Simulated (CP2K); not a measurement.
# C3H10OSi (SMILES CCCO[SiH3]) at PM6

What is the energy difference between two shapes of C3H10OSi at PM6? 

The results are computed with CP2K 2026.2.

2 further runs of the same task are left out: 2 set aside as unsound or not needed.

## 1. The system as given

The species is C3H10OSi (15 atoms), meant as a singlet with charge 0. As SMILES, `CCCO[SiH3]`. The shape comes from a force field and isn't a relaxed structure. This is one conformer, not always the lowest.

Bond lengths: C1–C2 1.527 Å, C2–C3 1.554 Å, C3–O4 1.480 Å, O4–Si5 1.704 Å, C1–H6 1.160 Å, C1–H7 1.072 Å, C1–H8 1.047 Å, C2–H9 1.085 Å, C2–H10 1.111 Å, C3–H11 1.087 Å, C3–H12 1.070 Å, Si5–H13 1.469 Å, Si5–H14 1.457 Å, Si5–H15 1.486 Å. Some angles: C1–C2–C3 113.1°, C2–C3–O4 104.2°, C3–O4–Si5 112.8°, C1–C2–H9 106.7°, C1–C2–H10 109.6°, C3–C2–H9 112.5°, C3–C2–H10 110.5°, C2–C1–H6 106.2°, C2–C1–H7 111.1°, C2–C1–H8 110.2°.

## 2. The energy at PM6

calc.inp

```
&GLOBAL
  PROJECT calc
  RUN_TYPE ENERGY
  PRINT_LEVEL MEDIUM
&END

&FORCE_EVAL
  METHOD QUICKSTEP
  &DFT
    &QS
      METHOD PM6
      EPS_DEFAULT 1.0E-10
      &SE
        &COULOMB
          CUTOFF [angstrom] 50
          RC_RANGE [angstrom] 0
        &END
        &EXCHANGE
          CUTOFF [angstrom] 50
          RC_RANGE [angstrom] 0
        &END
      &END
    &END
    &POISSON
      PERIODIC NONE
      POISSON_SOLVER ANALYTIC
    &END
    # self-consistent field
    &SCF
      SCF_GUESS ATOMIC
      EPS_SCF 1.0E-07
      MAX_SCF 100
      &DIAGONALIZATION
        ALGORITHM STANDARD
      &END
      &MIXING
        METHOD DIRECT_P_MIXING
        ALPHA 0.4
      &END
    &END
    # extra output
    &PRINT
      &MOMENTS
        PERIODIC F
        REFERENCE COM
        MAX_MOMENT 1
      &END
      &MO ON
        ENERGIES T
        OCCUPATION_NUMBERS T
        NDIGITS 6
        &EACH
          QS_SCF 0
        &END
        ADD_LAST NUMERIC
      &END
      &HIRSHFELD OFF
      &END
    &END
  &END
  # atoms, cell and kinds
  &SUBSYS
    &CELL
      ABC 19.1 20 22.4
      PERIODIC NONE
    &END
    &COORD
      C      0.005900    -1.088200     2.186000
      C      0.657400    -0.219800     1.111900
      C     -0.235000    -0.035000    -0.146500
      O      0.605000     0.756000    -1.073500
      Si    -0.176100     1.092400    -2.550000
      H     -0.973800    -0.547300     2.490500
      H      0.625400    -1.153900     3.058000
      H     -0.243600    -2.025900     1.791500
      H      1.612700    -0.677900     0.879000
      H      0.928600     0.766900     1.544900
      H     -1.146900     0.472600     0.158500
      H     -0.420900    -1.010700    -0.544600
      H      0.698600     1.943200    -3.368500
      H     -0.521400    -0.154900    -3.219100
      H     -1.437800     1.831800    -2.288600
    &END
    &TOPOLOGY
      &CENTER_COORDINATES
      &END
    &END
  &END
&END
```

The run is started by

```bash
$ OMP_NUM_THREADS=1 cp2k.psmp -i calc.inp -o calc.out
```

The log of the run:

```text
CP2K| version string:                                       CP2K version 2026.2
[...]
 GLOBAL| Method name                                                        CP2K
[...]
 GLOBAL| Run type                                                         ENERGY
[...]
                             - Atoms:                                         15
[...]
                             - Spherical basis functions:                     35
[...]
 Number of electrons:                                                         32
[...]
     1 P_Mix/Diag. 0.40E+00    0.0     0.75363682       -23.2215227971 -2.32E+01
[...]
    19 DIIS/Diag.  0.67E-07    0.0     0.00000008       -31.9190936020 -1.35E-13
  *** SCF run converged in    19 steps ***
  Core-core repulsion energy [eV]:                           2417.38040659962871
  Core Hamiltonian energy [eV]:                             -1389.85210702713539
  Two-electron integral energy [eV]:                        -3792.18201586122314
  Electronic energy [eV]:                                   -3285.94311495774673
  Total energy [eV]:                                         -868.56270835811836
  Atomic reference energy [eV]:                               865.73780022561402
  Heat of formation [kcal/mol]:                               -65.14393427167941
[...]
 SE_DIPOLE| Moment [Debye]          1.48959478       1.09975962      -1.19793741
 SE_DIPOLE| Derivative [a.u.]       0.00000000       0.00000000       0.00000000
 ENERGY| Total FORCE_EVAL ( QS ) energy [hartree]            -31.919093602027424
[...]
```

Wall time 1.2 s (1 thread of AMD EPYC 7R43 (Zen 3), shared host); peak memory 0.18 GiB.

## 3. The distorted shape at the same level

calc.inp

```
&GLOBAL
  PROJECT calc
  RUN_TYPE ENERGY
  PRINT_LEVEL MEDIUM
&END
&FORCE_EVAL
  METHOD Quickstep
  &DFT
    CHARGE 0
    MULTIPLICITY 1
    &QS
      METHOD PM6
      EPS_DEFAULT 1.0E-10
      &SE
        &COULOMB
          CUTOFF [angstrom] 50
          RC_RANGE [angstrom] 0
        &END
        &EXCHANGE
          CUTOFF [angstrom] 50
          RC_RANGE [angstrom] 0
        &END
      &END
    &END
    &POISSON
      PERIODIC NONE
      POISSON_SOLVER ANALYTIC
    &END
    &SCF
      SCF_GUESS ATOMIC
      EPS_SCF 1.0E-07
      MAX_SCF 100
      &DIAGONALIZATION
        ALGORITHM STANDARD
      &END
      &MIXING
        METHOD DIRECT_P_MIXING
        ALPHA 0.4
      &END
    &END
    &PRINT
      &MOMENTS
        PERIODIC F
        REFERENCE COM
        MAX_MOMENT 1
      &END
      &MO ON
        ENERGIES T
        OCCUPATION_NUMBERS T
        NDIGITS 6
        &EACH
          QS_SCF 0
        &END
        ADD_LAST NUMERIC
      &END
      &HIRSHFELD OFF
      &END
    &END
  &END
  &SUBSYS
    &CELL
      ABC [angstrom] 19 20 22.6
      PERIODIC NONE
    &END
    &COORD
      C      0.058947    -1.061294     2.192357
      C      0.568719    -0.317437     1.064657
      C     -0.362490     0.053701    -0.243839
      O      0.580657     0.723107    -0.933047
      Si    -0.166608     1.113587    -2.591677
      H     -0.920240    -0.569701     2.584033
      H      0.579086    -1.246844     3.267744
      H     -0.257199    -2.020517     1.840469
      H      1.527130    -0.540729     0.842402
      H      0.807615     0.628540     1.521084
      H     -1.130320     0.471584     0.207082
      H     -0.495850    -0.950112    -0.696062
      H      0.662664     1.998036    -3.311973
      H     -0.545581    -0.132030    -3.322801
      H     -1.485234     1.721792    -2.272573
    &END
    &TOPOLOGY
      &CENTER_COORDINATES
      &END
    &END
  &END
&END
```

The run is started by

```bash
$ OMP_NUM_THREADS=1 cp2k.psmp -i calc.inp > calc.out 2>&1
```

The log of the run:

```text
CP2K| version string:                                       CP2K version 2026.2
[...]
 GLOBAL| Method name                                                        CP2K
[...]
 GLOBAL| Run type                                                         ENERGY
[...]
                             - Atoms:                                         15
[...]
                             - Spherical basis functions:                     35
[...]
 Number of electrons:                                                         32
[...]
     1 P_Mix/Diag. 0.40E+00    0.0     0.78577551       -23.1645481584 -2.32E+01
[...]
    22 DIIS/Diag.  0.71E-07    0.0     0.00000006       -31.8488359972 -2.13E-14
  *** SCF run converged in    22 steps ***
  Core-core repulsion energy [eV]:                           2435.05370003105872
  Core Hamiltonian energy [eV]:                             -1390.42568620578686
  Two-electron integral energy [eV]:                        -3822.55783105800083
  Electronic energy [eV]:                                   -3301.70460173478750
  Total energy [eV]:                                         -866.65090170372866
  Atomic reference energy [eV]:                               865.73780022561402
  Heat of formation [kcal/mol]:                               -21.05662197975407
[...]
 SE_DIPOLE| Moment [Debye]          1.48050981       0.36352849       0.28863000
 SE_DIPOLE| Derivative [a.u.]       0.00000000       0.00000000       0.00000000
 ENERGY| Total FORCE_EVAL ( QS ) energy [hartree]            -31.848835997178377
[...]
```

It took 1.2 s on 1 thread of AMD EPYC 7R43 (Zen 3), shared host; peak memory 0.18 GiB.

## 4. What came out

At PM6:

```
                              quantity           value
             first shape: total energy    -31.91909 Eh
            first shape: dipole moment          2.21 D
              first shape: HOMO energy       -10.87 eV
        first shape: heat of formation  -65.1 kcal/mol
         distorted shape: total energy    -31.84884 Eh
        distorted shape: dipole moment          1.55 D
          distorted shape: HOMO energy       -10.34 eV
    distorted shape: heat of formation  -21.1 kcal/mol
energy change with the atoms displaced        1.912 eV
```

With the atoms displaced the energy rises by 1.91 eV (184 kJ/mol). The first shape isn't relaxed at this level, so the change isn't measured from a minimum.
